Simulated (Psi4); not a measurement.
# CH6ClNSi (SMILES C[SiH](N)Cl) at BLYP/6-31G(d) (spherical functions)

Aim: the energy change on altering one bond length of CH6ClNSi at BLYP/6-31G* (spherical functions), from 2 runs. 

Program for the calculation: Psi4 1.11.

5 further runs of the same task are left out: 4 that didn't finish, 1 set aside as unsound or not needed.

### 1 The molecule

CH6ClNSi has 10 atoms, charge 0, and is taken as a singlet. SMILES: `C[SiH](N)Cl`. The shape is that of a PBE0-D4/def2-TZVP optimisation. This is one conformer, not always the lowest.

Bond lengths: C1–Si2 1.853 Å, Si2–N3 1.706 Å, Si2–Cl4 2.081 Å, C1–H5 1.092 Å, C1–H6 1.092 Å, C1–H7 1.093 Å, Si2–H8 1.480 Å, N3–H9 1.008 Å, N3–H10 1.008 Å. Some angles: C1–Si2–N3 110.0°, C1–Si2–Cl4 106.9°, N3–Si2–Cl4 113.8°, C1–Si2–H8 113.9°, N3–Si2–H8 107.4°, Cl4–Si2–H8 105.0°, Si2–C1–H5 110.6°, Si2–C1–H6 110.4°, Si2–C1–H7 110.6°, Si2–N3–H9 120.0°.

### 2 Energy and gradient at BLYP/6-31G(d) (spherical functions)

ch6clnsi.json

```json
{
 "schema_name": "qcschema_input",
 "schema_version": 1,
 "molecule": {
  "schema_name": "qcschema_molecule",
  "schema_version": 2,
  "symbols": ["C", "Si", "N", "Cl", "H", "H", "H", "H", "H", "H"],
  "geometry": [-1.74667386, 1.814704, -0.81182634, -0.10506877, -1.20488938, -0.1387059, 2.26918313, -0.71658415, 1.98572421, 1.12419807, -2.63144363, -3.59199142, -3.25032893, 1.5297333, -2.19510587, -2.56908267, 2.58835787, 0.91651717, -0.42877886, 3.20176297, -1.59001556, -1.76972852, -3.19269229, 0.91198183, 3.49126902, 0.72300922, 1.73401269, 3.14204763, -2.20852292, 2.78507836],
  "molecular_charge": 0,
  "molecular_multiplicity": 1,
  "fix_symmetry": "c1",
  "fix_com": true,
  "fix_orientation": true
 },
 "driver": "gradient",
 "model": {
  "method": "blyp",
  "basis": "6-31G*"
 },
 "keywords": {
  "puream": true,
  "e_convergence": 1e-09,
  "d_convergence": 1e-08,
  "scf_type": "pk",
  "dft_radial_points": 99,
  "dft_spherical_points": 590,
  "scf_properties": ["LOWDIN_CHARGES", "QUADRUPOLE", "MULLIKEN_CHARGES"]
 }
}
```

Run with:

```bash
$ psi4 --qcschema ch6clnsi.json -n 1 --memory 2200MB
```

stdout:

```text
[...]
  Running in c1 symmetry.
[...]
  Nuclear repulsion =  222.145996778772087
[...]
  Multiplicity = 1
[...]
  Nalpha       = 25
  Nbeta        = 25
[...]
    Number of basis functions: 76
[...]
   @RKS iter   1:  -845.54633039628004    1.78925e-01   1.45942e-02 DIIS/ADIIS
[...]
   @RKS iter  13:  -846.13767728102187   -1.13687e-13   1.26443e-09 DIIS
[...]
    Orbital Energies [Eh]
    ---------------------
    Doubly Occupied:
       1A   -100.694510     2A    -65.503807     3A    -14.006250
       4A     -9.901630     5A     -9.141540     6A     -6.971341
       7A     -6.965287     8A     -6.965111     9A     -5.080164
      10A     -3.501110    11A     -3.498441    12A     -3.497253
      13A     -0.775534    14A     -0.721109    15A     -0.628175
      16A     -0.464594    17A     -0.445689    18A     -0.374255
      19A     -0.366108    20A     -0.341497    21A     -0.314346
      22A     -0.300508    23A     -0.261971    24A     -0.247856
      25A     -0.218923
[...]
  @RKS Final Energy:  -846.13767728102187
   => Energetics <=
    Nuclear Repulsion Energy =            222.1459967787720871
    One-Electron Energy =               -1608.6618008615296276
    Two-Electron Energy =                 604.1810754959089991
    DFT Exchange-Correlation Energy =     -63.8029486941733026
    Empirical Dispersion Energy =           0.0000000000000000
    VV10 Nonlocal Energy =                  0.0000000000000000
    Total Energy =                       -846.1376772810218654
[...]
 Multipole Moments:
 ------------------------------------------------------------------------------------
     Multipole            Electronic (a.u.)      Nuclear  (a.u.)        Total (a.u.)
 ------------------------------------------------------------------------------------
 L = 1.  Multiply by 2.5417464519 to convert [e a0] to [Debye]
 Dipole X            :        -21.4389813           21.6600408            0.2210595
 Dipole Y            :         53.6290125          -53.0892099            0.5398025
 Dipole Z            :         52.1225012          -51.4141567            0.7083445
 Magnitude           :                                                    0.9176089
 L = 2.  Multiply by 1.3450342976 to convert [e a0^2] to [Debye ang]
 Quadrupole XX       :       -145.2046942          118.5311133          -26.6735809
 Quadrupole XY       :         90.7035828          -90.6782949            0.0252879
[...]
  Mulliken Charges: (a.u.)
   Center  Symbol    Alpha    Beta     Spin     Total
       1     C     3.29879  3.29879  0.00000 -0.59757
       2    SI     6.72345  6.72345  0.00000  0.55310
       3     N     3.88157  3.88157  0.00000 -0.76314
       4    CL     8.63366  8.63366  0.00000 -0.26731
       5     H     0.41463  0.41463  0.00000  0.17074
       6     H     0.41700  0.41700  0.00000  0.16600
       7     H     0.41925  0.41925  0.00000  0.16151
       8     H     0.52818  0.52818  0.00000 -0.05635
       9     H     0.34302  0.34302  0.00000  0.31397
      10     H     0.34047  0.34047  0.00000  0.31905
[...]
  -Total Gradient:
     Atom            X                  Y                   Z
    ------   -----------------  -----------------  -----------------
       1        0.001683443149    -0.002648445796     0.000233432938
       2        0.008173522602     0.004389645565    -0.002294376585
       3        0.001389750382    -0.002764317916    -0.008714163342
       4       -0.004700398549     0.006506700006     0.014868161033
       5        0.005103690619    -0.000050018524     0.004383613834
       6        0.002992255726    -0.003112168888    -0.005126133421
       7       -0.003473716600    -0.005246982344     0.002505994798
       8        0.002261293820     0.002650836034    -0.002101049530
       9       -0.007756487295    -0.008782824924     0.001342367523
      10       -0.005677419048     0.009055675239    -0.005100408958
[...]
```

Wall time 27 s (1 thread of Intel Xeon Platinum 8259CL at 2.50GHz (Skylake/Cascade Lake), shared host); peak memory 1.3 GiB.

### 3 The distorted shape: the energy at BLYP/6-31G(d) (spherical functions)

ch6clnsi.xyz

```xyz
10
CH6ClNSi
C     -1.021887     1.073549    -0.155457
Si    -0.153187    -0.524351     0.200743
N      1.103213    -0.265951     1.324943
Cl     0.594900    -1.392500    -1.900800
H     -1.817587     0.922749    -0.887457
H     -1.457087     1.482949     0.759143
H     -0.324487     1.807549    -0.567257
H     -1.034087    -1.576251     0.756743
H      1.749913     0.495849     1.191743
H      1.565113    -1.055451     1.747943
```

job.py

```python
import psi4

psi4.set_memory('2200 MB')
psi4.set_num_threads(1)
psi4.core.set_output_file('run.log', False)

with open('ch6clnsi.xyz') as f:
    atoms = ''.join(f.readlines()[2:])
geom = psi4.geometry('0 1\n' + atoms + 'symmetry c1\nno_reorient\nno_com')

psi4.set_options({
    'puream': True,
    'e_convergence': 1e-09,
    'd_convergence': 1e-08,
    'scf_type': 'pk',
    'dft_radial_points': 99,
    'dft_spherical_points': 590,
})

e, wfn = psi4.energy('blyp/6-31G*', molecule=geom, return_wfn=True)
psi4.oeprop(wfn, 'MULLIKEN_CHARGES', 'DIPOLE', 'QUADRUPOLE')
print('E =', round(e, 9))
```

Run with:

```bash
$ python job.py
```

run.log (excerpt; [...] marks lines left out):

```text
[...]
  Running in c1 symmetry.
[...]
  Nuclear repulsion =  210.288818347576694
[...]
  Multiplicity = 1
[...]
  Nalpha       = 25
  Nbeta        = 25
[...]
    Number of basis functions: 76
[...]
   @RKS iter   1:  -845.55042246728863    4.39654e-03   1.44401e-02 ADIIS/DIIS
[...]
   @RKS iter  13:  -846.12757289958029   -1.36424e-12   1.53204e-09 DIIS
[...]
  @RKS Final Energy:  -846.12757289958029
   => Energetics <=
    Nuclear Repulsion Energy =            210.2888183475766937
    One-Electron Energy =               -1584.9740328629734449
    Two-Electron Energy =                 592.2895927497480670
    DFT Exchange-Correlation Energy =     -63.7319511339317515
    Empirical Dispersion Energy =           0.0000000000000000
    VV10 Nonlocal Energy =                  0.0000000000000000
    Total Energy =                       -846.1275728995802865
[...]
 Multipole Moments:
 ------------------------------------------------------------------------------------
     Multipole            Electronic (a.u.)      Nuclear  (a.u.)        Total (a.u.)
 ------------------------------------------------------------------------------------
 L = 1.  Multiply by 2.5417464519 to convert [e a0] to [Debye]
 Dipole X            :        -15.5271918           15.5744216            0.0472298
 Dipole Y            :         46.8409340          -46.0268933            0.8140407
 Dipole Z            :         35.6149942          -34.3183354            1.2966588
 Magnitude           :                                                    1.5317366
 L = 2.  Multiply by 1.3450342976 to convert [e a0^2] to [Debye ang]
 Quadrupole XX       :       -145.4356144          118.7133633          -26.7222512
 Quadrupole XY       :         90.2651563          -89.8945282            0.3706281
[...]
  Mulliken Charges: (a.u.)
   Center  Symbol    Alpha    Beta     Spin     Total
       1     C     3.30131  3.30131  0.00000 -0.60263
       2    SI     6.68403  6.68403  0.00000  0.63193
       3     N     3.87775  3.87775  0.00000 -0.75550
       4    CL     8.70164  8.70164  0.00000 -0.40328
       5     H     0.40914  0.40914  0.00000  0.18172
       6     H     0.41377  0.41377  0.00000  0.17246
       7     H     0.41462  0.41462  0.00000  0.17077
       8     H     0.52329  0.52329  0.00000 -0.04657
       9     H     0.33856  0.33856  0.00000  0.32288
      10     H     0.33589  0.33589  0.00000  0.32823
[...]
```

The script printed:

```text
E = -846.1275729
```

Wall time 18 s (1 thread of Intel Xeon Platinum 8259CL at 2.50GHz (Skylake/Cascade Lake), shared host); peak memory 1.3 GiB.

### 4 Outcome

At BLYP/6-31G* (spherical functions):

```
                                                           quantity          value
                                          first shape: total energy  -846.13768 Eh
                                         first shape: dipole moment         2.33 D
                                           first shape: HOMO energy       -5.96 eV
                                           first shape: LUMO energy        0.69 eV
                                         first shape: HOMO–LUMO gap        6.64 eV
                              first shape: largest force on an atom     0.869 eV/Å
                                      distorted shape: total energy  -846.12757 Eh
                                     distorted shape: dipole moment         3.89 D
                                       distorted shape: HOMO energy       -6.15 eV
                                       distorted shape: LUMO energy       -0.65 eV
                                     distorted shape: HOMO–LUMO gap        5.51 eV
energy change with the Si2–Cl4 bond stretched from 2.081 to 2.394 Å       0.275 eV
```

What this shows: With the Si2–Cl4 bond stretched from 2.081 to 2.394 Å the energy rises by 0.27 eV (6.3 kcal/mol). The first shape isn't relaxed at this level, so the change isn't measured from a minimum. The largest force (first shape) is 0.87 eV/Å: the shape isn't a stationary point for this species at this level. Mulliken charges (first shape) run from -0.76 on N3 to +0.55 on Si2; they depend strongly on the basis. Mulliken charges (distorted shape) run from -0.76 on N3 to +0.63 on Si2; they depend strongly on the basis.
